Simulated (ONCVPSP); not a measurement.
# How the scale of all qcut shapes an ONCV potential for Fr

One potential is built and tested. Then the scale of all qcut is changed, to learn what it costs or gains.

The numbers are computed with ONCVPSP 4.0.1 (LDA (Perdew-Wang 92), scalar-relativistic, spin-unpolarised reference atom).

4 further runs of the same task are left out: 2 that didn't finish, 2 set aside as unsound or not needed.

### Step 1. The design

Typed settings, in words:

| Quantity | Value |
| --- | --- |
| element | francium (Fr, Z = 87) |
| type | optimised norm-conserving Vanderbilt (ONCV) |
| frozen core | [Xe] 4f14 5d10 |
| valence charge | 9 |
| reference configuration | 6s2 6p6 7s1 |
| partial waves | 6s+7s: rc 2.80 bohr, ncon 4, nbas 8, qcut 3.7 1/bohr, 2 projectors; 6p: rc 2.55 bohr, ncon 3, nbas 7, qcut 3.4 1/bohr, 2 projectors, debl 2.1 Ha; d scattering state at 0.28 Ha: rc 2.45 bohr, ncon 4, nbas 8, qcut 3.5 1/bohr, 2 projectors, debl 1.7 Ha |
| local potential | polynomial inside 1.95 bohr (lpopt 3, dvloc0 1 Ha) |
| core correction | Teter function, fcfact 4.25, rcfact 1.05 |

The outer shells as boxes (Hund's rule for the drawing; the calculation is spin-unpolarised):

```
[Xe] core
4f [↑↓][↑↓][↑↓][↑↓][↑↓][↑↓][↑↓]
5d [↑↓][↑↓][↑↓][↑↓][↑↓]
6s [↑↓]
6p [↑↓][↑↓][↑↓]
7s [↑ ]
```

### Step 2. The first potential

Contents of Fr.dat:

```
# ATOM AND REFERENCE CONFIGURATION
# atsym  z   nc   nv     iexc    psfile
  Fr 87.00   13    3  -001012      upf
#
#   n    l    f
    1    0    2.00
    2    0    2.00
    2    1    6.00
    3    0    2.00
    3    1    6.00
    3    2   10.00
    4    0    2.00
    4    1    6.00
    4    2   10.00
    4    3   14.00
    5    0    2.00
    5    1    6.00
    5    2   10.00
    6    0    2.00
    6    1    6.00
    7    0    1.00
#
# PSEUDOPOTENTIAL AND OPTIMIZATION
# lmax
    2
#
#   l,   rc,      ep,       ncon, nbas, qcut
    0    2.80    0.00    4    8    3.70
    1    2.55    0.00    3    7    3.40
    2    2.45    0.28    4    8    3.50
#
# LOCAL POTENTIAL
# lloc, lpopt,  rc(5),   dvloc0
    4    3    1.95    1.00
#
# VANDERBILT-KLEINMAN-BYLANDER PROJECTORs
# l, nproj, debl
    0    2    0.90
    1    2    2.10
    2    2    1.70
#
# MODEL CORE CHARGE
# icmod, fcfact, rcfact
    3    4.25    1.05
#
# LOG DERIVATIVE ANALYSIS
# epsh1, epsh2, depsh
   -3.00    5.00    0.02
#
# OUTPUT GRID
# rlmax, drl
    6.00    0.01
#
# TEST CONFIGURATIONS
# ncnf
    4
# nvcnf
#   n    l    f
    3
    6    0    2.00
    6    1    6.00
    7    0    0.00
#
    3
    6    0    2.00
    6    1    6.00
    7    0    0.50
#
    4
    6    0    2.00
    6    1    6.00
    7    0    0.00
    7    1    1.00
#
    3
    6    0    2.00
    6    1    5.00
    7    0    1.00
#
```

Run with:

```sh
oncvpsp.x < Fr.dat > Fr.out
```

Output in Fr.out (without the consistency checks and plot data):

```text
ONCVPSP  (Optimized Norm-Conservinng Vanderbilt PSeudopotential)
scalar-relativistic version 4.0.1

#   n    l    f        energy (Ha)
    1    0    2.00    -3.7242920E+03
    2    0    2.00    -6.8135802E+02
    2    1    6.00    -5.7592486E+02
    3    0    2.00    -1.6805730E+02
    3    1    6.00    -1.3836075E+02
    3    2   10.00    -1.1039120E+02
    4    0    2.00    -4.0627987E+01
    4    1    6.00    -3.0910567E+01
    4    2   10.00    -2.0401373E+01
    4    3   14.00    -8.9849141E+00
    5    0    2.00    -8.1556516E+00
    5    1    6.00    -5.2759525E+00
    5    2   10.00    -2.1205167E+00
    6    0    2.00    -1.0546508E+00
    6    1    6.00    -4.5346187E-01
    7    0    1.00    -8.5764143E-02

Reference configufation results
  iterations    24
  all-electron total energy (Ha)   -2.42460945D+04

Begin loop to  construct optimized pseudo wave functions
and semi-local pseudopoentials for all angular momenta

Calculating optimized projector #   1

 for l=   0

    Fraction of norm inside rc  0.949298
    Optimizing pswf for qcut=   3.69 a_B^-1,  ecut=   6.82 Ha
    Residual kinetic energy error=  4.48D-05 Ha

    Energy error per electron        Cutoff
         Ha          eV             Ha
         0.01000     0.27211        2.73
         0.00100     0.02721        4.98
         0.00010     0.00272        6.59
         0.00001     0.00027       18.76

Calculating optimized projector #   2

 for l=   0

    Fraction of norm inside rc  0.053924
    Optimizing pswf for qcut=   3.69 a_B^-1,  ecut=   6.82 Ha
    Residual kinetic energy error=  3.29D-05 Ha

    Energy error per electron        Cutoff
         Ha          eV             Ha
         0.01000     0.27211        1.30
         0.00100     0.02721        4.51
         0.00010     0.00272        6.16
         0.00001     0.00027       10.66

   Wellstate for l =  1  n =  8
     eigenvalue =   1.6465
     asymptotic potential =   2.1465
     half-point radius =  4.4635

Calculating optimized projector #   1

 for l=   1

    Fraction of norm inside rc  0.692092
    Optimizing pswf for qcut=   3.39 a_B^-1,  ecut=   5.76 Ha
    Residual kinetic energy error=  2.68D-04 Ha

    Energy error per electron        Cutoff
         Ha          eV             Ha
         0.01000     0.27211        2.24
         0.00100     0.02721        3.11
         0.00010     0.00272       15.28
         0.00001     0.00027       34.97

Calculating optimized projector #   2

 for l=   1

    Fraction of norm inside rc  0.157183
    Optimizing pswf for qcut=   3.39 a_B^-1,  ecut=   5.76 Ha
    Residual kinetic energy error=  4.75D-03 Ha

    Energy error per electron        Cutoff
         Ha          eV             Ha
         0.01000     0.27211        4.70
         0.00100     0.02721       10.24
         0.00010     0.00272       31.21
         0.00001     0.00027       45.58

   Wellstate for l =  2  n =  7
     eigenvalue =   0.2800
     asymptotic potential =   0.7800
     half-point radius =  9.2485

   Wellstate for l =  2  n =  8
     eigenvalue =   1.9800
     asymptotic potential =   2.4800
     half-point radius =  4.7845

Calculating optimized projector #   1

 for l=   2

    Fraction of norm inside rc  0.119847
    Optimizing pswf for qcut=   3.50 a_B^-1,  ecut=   6.14 Ha
    Residual kinetic energy error=  2.93D-05 Ha

    Energy error per electron        Cutoff
         Ha          eV             Ha
         0.01000     0.27211        1.95
         0.00100     0.02721        2.78
         0.00010     0.00272        4.23
         0.00001     0.00027        9.57

Calculating optimized projector #   2

 for l=   2

    Fraction of norm inside rc  0.151854
    Optimizing pswf for qcut=   3.50 a_B^-1,  ecut=   6.14 Ha
    Residual kinetic energy error=  3.46D-03 Ha

    Energy error per electron        Cutoff
         Ha          eV             Ha
         0.01000     0.27211        4.19
         0.00100     0.02721       29.09
         0.00010     0.00272       50.36
         0.00001     0.00027       62.13

Construct Vanderbilt / Kleinmman-Bylander projectors

B matrix Hermiticity error, ll=   0
   1   2    5.4915E-05

  Orthonormal projector coefficients  3.0180E+00  6.5416E-01

B matrix Hermiticity error, ll=   1
   1   2   -1.8089E-04

  Orthonormal projector coefficients  2.7209E+00  6.9901E-01

B matrix Hermiticity error, ll=   2
   1   2    7.4812E-05

  Orthonormal projector coefficients  2.5205E+00  6.0235E-01

Model core correction analysis
  based on d2Exc/dn_idn_j

d2excae - all-electron derivatives

   -1.990425D-02   -1.595260D-02   -1.432074D-03
   -1.595254D-02   -1.766456D-02   -3.988453D-03
   -1.431927D-03   -3.986181D-03   -2.786200D-02

d2excps - pseudofunction derivatives with no core correction

   -3.581304D-02   -2.242746D-02   -2.586617D-03
   -2.242887D-02   -2.137625D-02   -4.399400D-03
   -2.586940D-03   -4.397153D-03   -2.795342D-02

rms 2nd derivative error    6.269380E-03

rmatch, rhocmatch    1.5461    1.6249

Teter function model core charge with specified parameters

d2excps - pseudofunction derivatives with core correction

   -2.670796D-02   -1.943029D-02   -1.911796D-03
   -1.943047D-02   -2.006620D-02   -4.200018D-03
   -1.911699D-03   -4.197757D-03   -2.790130D-02

rms 2nd derivative error    2.921188E-03

Pseudoatom total energy  -19.630191

Diagnostic tests using Vanderbilt-Kleinman-Bylander pseudopotentials
  1 or more projectors used as specified by nproj input data

   l    rcore       rmatch      e in        delta e   norm test  slope test

   0   2.8120855   2.8974666  -1.0546508   0.0000004   1.0000962   1.0000925
   0   2.8120855   2.8974666  -0.0857641   0.0000005   1.0000166   1.0000140

   1   2.5554115   2.6329993  -0.4534619   0.0000351   1.0000724   1.0001785
   1   2.5554115   2.6329993   1.6465381   0.0001578   1.0001473   1.0001473

   2   2.4506143   2.5250203   0.2800000   0.0000047   1.0000959   1.0000959
   2   2.4506143   2.5250203   1.9800000   0.0000007   1.0002576   1.0002576

 Testing for bound ghosts
   n   l    E NL Schr. Eq   E Basis Diag.   E Cutoff

   1   0       -1.054650       -1.054650     33.45
   2   0       -0.085764       -0.065103     33.45

   2   1       -0.453427       -0.453362     34.06

   3   2       -0.011510        0.031277     57.12

 Testing for highly-localized positive-energy ghosts
       l    <radius>/rc     E Basis Diag.   E Cutoff

       0        0.914614        2.871289     33.45  WARNING - GHOST(+)

Test configuration 0

   n   l     f        eae           eps        diff
   1   0  2.0000-3724.29197302
   2   0  2.0000 -681.35802131
   2   1  6.0000 -575.92486358
   3   0  2.0000 -168.05729585
   3   1  6.0000 -138.36074999
   3   2 10.0000 -110.39120334
   4   0  2.0000  -40.62798694
   4   1  6.0000  -30.91056673
   4   2 10.0000  -20.40137329
   4   3 14.0000   -8.98491407
   5   0  2.0000   -8.15565158
   5   1  6.0000   -5.27595250
   5   2 10.0000   -2.12051675
   6   0  2.0000   -1.05465078   -1.05465038    4.00D-07
   6   1  6.0000   -0.45346187   -0.45342679    3.51D-05
   7   0  1.0000   -0.08576414   -0.08576365    4.94D-07

    Total energies and differences
      AE_ref= -2.42460945D+04  AE_tst= -2.42460945D+04  dif=  0.00D+00
      PS_ref= -1.96301907D+01  PS_tst= -1.96301907D+01  dif= -7.11D-15
      PSP excitation error=  7.11D-15

Test configuration 1

   n   l     f        eae           eps        diff
   1   0  2.0000-3724.48983433
   2   0  2.0000 -681.55584938
   2   1  6.0000 -576.12267043
   3   0  2.0000 -168.25515173
   3   1  6.0000 -138.55860141
   3   2 10.0000 -110.58905652
   4   0  2.0000  -40.82581375
   4   1  6.0000  -31.10838348
   4   2 10.0000  -20.59918182
   4   3 14.0000   -9.18271892
   5   0  2.0000   -8.35327223
   5   1  6.0000   -5.47349033
   5   2 10.0000   -2.31788009
   6   0  2.0000   -1.25127437   -1.25166965   -3.95D-04
   6   1  6.0000   -0.64705608   -0.64704558    1.05D-05

    Total energies and differences
      AE_ref= -2.42460945D+04  AE_tst= -2.42459405D+04  dif=  1.54D-01
      PS_ref= -1.96301907D+01  PS_tst= -1.94761866D+01  dif=  1.54D-01
      PSP excitation error= -1.54D-05

Test configuration 2

   n   l     f        eae           eps        diff
   1   0  2.0000-3724.38524959
   2   0  2.0000 -681.45128609
   2   1  6.0000 -576.01812024
   3   0  2.0000 -168.15057185
   3   1  6.0000 -138.45402431
   3   2 10.0000 -110.48447826
   4   0  2.0000  -40.72125270
   4   1  6.0000  -31.00382879
   4   2 10.0000  -20.49463231
   4   3 14.0000   -9.07817176
   5   0  2.0000   -8.24884117
   5   1  6.0000   -5.36911110
   5   2 10.0000   -2.21360942
   6   0  2.0000   -1.14747195   -1.14761803   -1.46D-04
   6   1  6.0000   -0.54515414   -0.54512506    2.91D-05
   7   0  0.5000   -0.15403059   -0.15403682   -6.23D-06

    Total energies and differences
      AE_ref= -2.42460945D+04  AE_tst= -2.42460347D+04  dif=  5.98D-02
      PS_ref= -1.96301907D+01  PS_tst= -1.95704316D+01  dif=  5.98D-02
      PSP excitation error= -3.64D-06

Test configuration 3

   n   l     f        eae           eps        diff
   1   0  2.0000-3724.34718896
   2   0  2.0000 -681.41327317
   2   1  6.0000 -575.98008872
   3   0  2.0000 -168.11261595
   3   1  6.0000 -138.41606573
   3   2 10.0000 -110.44651986
   4   0  2.0000  -40.68331551
   4   1  6.0000  -30.96589023
   4   2 10.0000  -20.45669330
   4   3 14.0000   -9.04023436
   5   0  2.0000   -8.21088678
   5   1  6.0000   -5.33114066
   5   2 10.0000   -2.17561418
   6   0  2.0000   -1.10948568   -1.10976905   -2.83D-04
   6   1  6.0000   -0.50635930   -0.50629081    6.85D-05
   7   1  1.0000   -0.04778555   -0.04779108   -5.53D-06

    Total energies and differences
      AE_ref= -2.42460945D+04  AE_tst= -2.42460310D+04  dif=  6.35D-02
      PS_ref= -1.96301907D+01  PS_tst= -1.95667015D+01  dif=  6.35D-02
      PSP excitation error=  2.27D-05

Test configuration 4

   n   l     f        eae           eps        diff
   1   0  2.0000-3724.65543292
   2   0  2.0000 -681.71970065
   2   1  6.0000 -576.28670453
   3   0  2.0000 -168.41809506
   3   1  6.0000 -138.72155575
   3   2 10.0000 -110.75199993
   4   0  2.0000  -40.98805406
   4   1  6.0000  -31.27053986
   4   2 10.0000  -20.76124580
   4   3 14.0000   -9.34469956
   5   0  2.0000   -8.51338480
   5   1  6.0000   -5.63291876
   5   2 10.0000   -2.47507665
   6   0  2.0000   -1.38797272   -1.38967850   -1.71D-03
   6   1  5.0000   -0.76321682   -0.76354899   -3.32D-04
   7   0  1.0000   -0.28271396   -0.28276568   -5.17D-05

    Total energies and differences
      AE_ref= -2.42460945D+04  AE_tst= -2.42454901D+04  dif=  6.04D-01
      PS_ref= -1.96301907D+01  PS_tst= -1.90253109D+01  dif=  6.05D-01
      PSP excitation error= -5.04D-04
```

Wall time 5.2 s (1 thread, shared host).

All-electron and pseudo partial waves u(r) = r·R(r), from the program's wave files:

| r (bohr) | 6s AE | 6s PS |
| --- | --- | --- |
| 0.140 | -0.1882 | 0.0938 |
| 0.280 | 0.3258 | 0.1876 |
| 0.420 | -0.1015 | 0.2812 |
| 0.560 | -0.4650 | 0.3739 |
| 0.700 | -0.4063 | 0.4643 |
| 0.840 | -0.1019 | 0.5500 |
| 0.980 | 0.2505 | 0.6278 |
| 1.120 | 0.5449 | 0.6939 |
| 1.260 | 0.7470 | 0.7449 |
| 1.400 | 0.8600 | 0.7782 |
| 1.540 | 0.9012 | 0.7924 |
| 1.680 | 0.8906 | 0.7875 |
| 1.820 | 0.8458 | 0.7647 |
| 1.960 | 0.7808 | 0.7259 |
| 2.100 | 0.7058 | 0.6740 |
| 2.240 | 0.6277 | 0.6126 |
| 2.380 | 0.5513 | 0.5459 |
| 2.520 | 0.4794 | 0.4781 |
| 2.660 | 0.4135 | 0.4133 |
| 2.800 | 0.3542 | 0.3542 |
| 2.940 | 0.3018 | 0.3018 |
| 3.080 | 0.2560 | 0.2559 |
| 3.220 | 0.2162 | 0.2162 |
| 3.360 | 0.1821 | 0.1820 |
| 3.500 | 0.1529 | 0.1528 |
| 3.640 | 0.1280 | 0.1280 |

Densities times 4π (e/bohr³); a dash where the program caps the true core:

| r (bohr) | pseudo valence | true core | model core |
| --- | --- | --- | --- |
| 0.140 | 0.9628 | – | 6.745 |
| 0.420 | 1.158 | – | 5.581 |
| 0.700 | 1.447 | – | 3.794 |
| 0.980 | 1.691 | – | 2.085 |
| 1.260 | 1.762 | 6.538 | 0.8999 |
| 1.540 | 1.609 | 1.675 | 0.2889 |
| 1.820 | 1.299 | 0.4245 | 0.06185 |
| 2.100 | 0.9435 | 0.1087 | 0.006597 |
| 2.380 | 0.6154 | 0.02826 | 4.824e-05 |
| 2.660 | 0.3667 | 0.007446 | 0.0001414 |
| 2.940 | 0.2146 | 0.001986 | 6.009e-05 |
| 3.220 | 0.1269 | 0.0005353 | 2.786e-07 |
| 3.500 | 0.07728 | 0.0001457 | 6.274e-06 |

### Step 3. Transferability, from the output's test configurations

Excitation and ionisation energies from 6s2 6p6 7s1, with the error of the potential.

```tsv
valence configuration	charge	ΔE all-electron (eV)	error AE − PS (meV)
6s2 6p6 7s0	+1	4.190	-0.4
6s2 6p6 7s0.5	+0.5	1.626	-0.1
6s2 6p6 7s0 7p1	0	1.728	+0.6
6s2 6p5 7s1	+1	16.446	-14
```

(Continued in part 2 of 3.)
